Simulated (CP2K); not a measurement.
**CaF (SMILES [F][Ca]): UB3LYP/6-31G(d) (spherical functions)**

What is the vertical ionisation energy of CaF at UB3LYP/6-31G* (spherical functions)? 

The calculation is run with CP2K 2026.2.

4 further runs of the same task are left out: 4 that didn't finish.

## 1. The molecule

CaF: 2 atoms, total charge 0, spin state doublet. SMILES: `[F][Ca]`. Geometry: relaxed at PBE0-D4/def2-TZVP.

Bond lengths: F1–Ca2 1.950 Å.

## 2. The energy at UB3LYP/6-31G(d) (spherical functions)

File job.inp:

```
&global
  project job
  run_type ENERGY
  print_level MEDIUM
&end global
&force_eval
  method QUICKSTEP
  &dft
    basis_set_file_name ./6_31gs.basis
    potential_file_name POTENTIAL
    charge 0
    multiplicity 2
    uks T
    ! Quickstep
    &qs
      method GAPW
      eps_default 1.0E-10
    &end qs
    ! plane-wave cutoff in Ry
    &mgrid
      cutoff 280
      rel_cutoff 50
      ngrids 4
    &end mgrid
    ! no periodic images
    &poisson
      periodic NONE
      poisson_solver MULTIPOLE
    &end poisson
    ! self-consistent field
    &scf
      scf_guess ATOMIC
      eps_scf 1.0E-07
      max_scf 100
      added_mos 5
      &diagonalization
        algorithm STANDARD
      &end diagonalization
      &mixing
        method DIRECT_P_MIXING
        alpha 0.4
      &end mixing
    &end scf
    &xc
      &xc_functional
        &hyb_gga_xc_b3lyp
        &end hyb_gga_xc_b3lyp
      &end xc_functional
      ! exact exchange
      &hf
        fraction 0.2
        &screening
          eps_schwarz 1.0E-10
          screen_on_initial_p F
        &end screening
        &interaction_potential
          potential_type COULOMB
        &end interaction_potential
        &memory
          max_memory 1050
        &end memory
      &end hf
    &end xc
    ! extra output
    &print
      &moments
        periodic F
        reference COM
        max_moment 1
      &end moments
      &mo ON
        energies T
        occupation_numbers T
        ndigits 6
        &each
          qs_scf 0
        &end each
        add_last NUMERIC
      &end mo
      &lowdin ON
      &end lowdin
      &hirshfeld OFF
      &end hirshfeld
      &mo_molden ON
        ndigits 8
      &end mo_molden
    &end print
  &end dft
  &subsys
    &cell
      abc [angstrom] 9.4 9.4 11.3
      periodic NONE
    &end cell
    &coord
      F      0.000000     0.000000    -0.048360
      Ca     0.000000     0.000000     1.901310
    &end coord
    &topology
      &center_coordinates
      &end center_coordinates
    &end topology
    &kind F
      basis_set 6-31Gs
      potential ALL
      lebedev_grid 194
      radial_grid 100
    &end kind
    &kind Ca
      basis_set 6-31Gs
      potential ALL
      lebedev_grid 194
      radial_grid 100
    &end kind
  &end subsys
&end force_eval
```

Launch:

```bash
$ OMP_NUM_THREADS=1 cp2k.psmp -i job.inp > job.out 2>&1
```

Log:

```text
CP2K| version string:                                       CP2K version 2026.2
[...]
 GLOBAL| Method name                                                        CP2K
[...]
 GLOBAL| Run type                                                         ENERGY
[...]
 DFT| Spin unrestricted (spin-polarized) Kohn-Sham calculation               UKS
 DFT| Multiplicity                                                             2
[...]
 DFT| Charge                                                                   0
[...]
 FUNCTIONAL| HYB_GGA_XC_B3LYP:
[...]
 QS| Method:                                                                GAPW
[...]
 QS| Density cutoff [a.u.]:                                                140.0
[...]
 QS| Relative density cutoff [a.u.]:                                        25.0
[...]
                             - Atoms:                                          2
[...]
                             - Spherical basis functions:                     46
[...]
 Number of electrons:                                                         15
[...]
     1 P_Mix/Diag. 0.40E+00    4.3     0.48529103      -777.3536138562 -7.77E+02
[...]
    16 DIIS/Diag.  0.12E-06    2.0     0.00000005      -777.4603445075  3.41E-13
  *** SCF run converged in    16 steps ***
[...]
  Overlap energy of the core charge distribution:               0.00000000000001
  Self energy of the core charge distribution:               -393.89138124775013
  Core Hamiltonian energy:                                   -406.09212988339834
  Hartree energy:                                              65.53828791972805
  Exchange-correlation energy:                                 -8.03321407465903
  Hartree-Fock Exchange energy:                                -9.08431914449662
[...]
  Ideal and single determinant S**2 :                    0.750000       0.750084
[...]
                     Mulliken Population Analysis
 #  Atom  Element  Kind  Atomic population (alpha,beta) Net charge  Spin moment
       1     F        1         4.740501     4.742024    -0.482526    -0.001523
       2     Ca       2        10.259499     9.257976     0.482526     1.001523
 # Total charge and spin       15.000000    14.000000     0.000000     1.000000
[...]
  Dipole moment [Debye]
    X=  0.1292902E-08 Y=  0.1292956E-08 Z=  0.3001178E+01  Total=      3.0011779
 ENERGY| Total FORCE_EVAL ( QS ) energy [hartree]           -777.460344507521427
[...]
```

Wall time 35 s (1 thread of Arm Neoverse V2, shared host); peak memory 0.7 GiB.

## 3. The singlet cation, same level

File molecule.inp:

```
&FORCE_EVAL
  METHOD QUICKSTEP
  &DFT
    BASIS_SET_FILE_NAME ./6_31gs.basis
    POTENTIAL_FILE_NAME POTENTIAL
    CHARGE 1
    # Quickstep
    &QS
      METHOD GAPW
      EPS_DEFAULT 1.0E-10
    &END QS
    # plane-wave cutoff in Ry
    &MGRID
      CUTOFF 280
      REL_CUTOFF 50
      NGRIDS 4
    &END MGRID
    &POISSON
      PERIODIC NONE
      POISSON_SOLVER MULTIPOLE
    &END POISSON
    &SCF
      SCF_GUESS ATOMIC
      EPS_SCF 1.0E-07
      MAX_SCF 100
      ADDED_MOS 10
      &DIAGONALIZATION
        ALGORITHM STANDARD
      &END DIAGONALIZATION
      &MIXING
        METHOD DIRECT_P_MIXING
        ALPHA 0.4
      &END MIXING
    &END SCF
    # exchange and correlation
    &XC
      &XC_FUNCTIONAL
        &HYB_GGA_XC_B3LYP
        &END HYB_GGA_XC_B3LYP
      &END XC_FUNCTIONAL
      # exact exchange
      &HF
        FRACTION 0.2
        &SCREENING
          EPS_SCHWARZ 1.0E-10
        &END SCREENING
        &MEMORY
          MAX_MEMORY 1050
        &END MEMORY
      &END HF
    &END XC
    &PRINT
      &MOMENTS
        PERIODIC F
        REFERENCE COM
        MAX_MOMENT 1
      &END MOMENTS
      &MO ON
        ENERGIES T
        OCCUPATION_NUMBERS T
        NDIGITS 6
        &EACH
          QS_SCF 0
        &END EACH
        ADD_LAST NUMERIC
      &END MO
      &LOWDIN ON
      &END LOWDIN
      &HIRSHFELD OFF
      &END HIRSHFELD
    &END PRINT
  &END DFT
  # structure
  &SUBSYS
    &CELL
      ABC 9.4 9.4 11.3
      PERIODIC NONE
    &END CELL
    &COORD
      F      4.700000     4.700000     4.675165
      Ca     4.700000     4.700000     6.624835
    &END COORD
    &KIND F
      BASIS_SET 6-31Gs
      POTENTIAL ALL
      LEBEDEV_GRID 194
      RADIAL_GRID 100
    &END KIND
    &KIND Ca
      BASIS_SET 6-31Gs
      POTENTIAL ALL
      LEBEDEV_GRID 194
      RADIAL_GRID 100
    &END KIND
  &END SUBSYS
&END FORCE_EVAL

&GLOBAL
  PROJECT_NAME molecule
  RUN_TYPE ENERGY
  PRINT_LEVEL MEDIUM
&END GLOBAL
```

Launch:

```bash
$ OMP_NUM_THREADS=1 cp2k.psmp -i molecule.inp -o molecule.out
```

Log:

```text
CP2K| version string:                                       CP2K version 2026.2
[...]
 GLOBAL| Method name                                                        CP2K
[...]
 GLOBAL| Run type                                                         ENERGY
[...]
 DFT| Spin restricted Kohn-Sham (RKS) calculation                            RKS
 DFT| Multiplicity                                                             1
[...]
 DFT| Charge                                                                   1
[...]
 FUNCTIONAL| HYB_GGA_XC_B3LYP:
[...]
 QS| Method:                                                                GAPW
[...]
 QS| Density cutoff [a.u.]:                                                140.0
[...]
 QS| Relative density cutoff [a.u.]:                                        25.0
[...]
                             - Atoms:                                          2
[...]
                             - Spherical basis functions:                     46
[...]
 Number of electrons:                                                         28
[...]
     1 P_Mix/Diag. 0.40E+00    3.5     0.97709386      -760.9402032438 -7.61E+02
[...]
    15 DIIS/Diag.  0.12E-06    1.2     0.00000008      -777.2439451333 -1.02E-12
  *** SCF run converged in    15 steps ***
[...]
  Overlap energy of the core charge distribution:               0.00000000000001
  Self energy of the core charge distribution:               -393.89138124775013
  Core Hamiltonian energy:                                   -406.26091128785282
  Hartree energy:                                              65.76642977595962
  Exchange-correlation energy:                                 -7.89551398711644
  Hartree-Fock Exchange energy:                                -9.05321026491695
[...]
                     Mulliken Population Analysis
 #  Atom  Element  Kind  Atomic population                           Net charge
       1     F        1          9.428690                             -0.428690
       2     Ca       2         18.571310                              1.428690
 # Total charge                             28.000000                  1.000000
[...]
  Dipole moment [Debye]
    X=  0.1190339E-09 Y=  0.1190294E-09 Z=  0.8340491E+01  Total=      8.3404913
 ENERGY| Total FORCE_EVAL ( QS ) energy [hartree]           -777.243945133334933
[...]
```

It took 20 s on 1 thread of Arm Neoverse V2, shared host; peak memory 0.57 GiB.

## 4. What came out

At UB3LYP/6-31G* (spherical functions):

| quantity | value |
| --- | --- |
| doublet CaF: total energy | -777.46034 Eh |
| doublet CaF: dipole moment | 3.00 D |
| doublet CaF: HOMO energy (highest over α and β) | -3.90 eV |
| doublet CaF: LUMO energy (lowest over α and β) | -2.24 eV |
| doublet CaF: ⟨S²⟩ | 0.750 |
| singlet cation: total energy | -777.24395 Eh |
| singlet cation: HOMO energy | -14.22 eV |
| singlet cation: LUMO energy | -7.75 eV |
| singlet cation: HOMO–LUMO gap | 6.48 eV |
| vertical ionisation energy (to the singlet cation) | 5.889 eV |

The vertical ionisation energy comes to 5.89 eV (568 kJ/mol). 
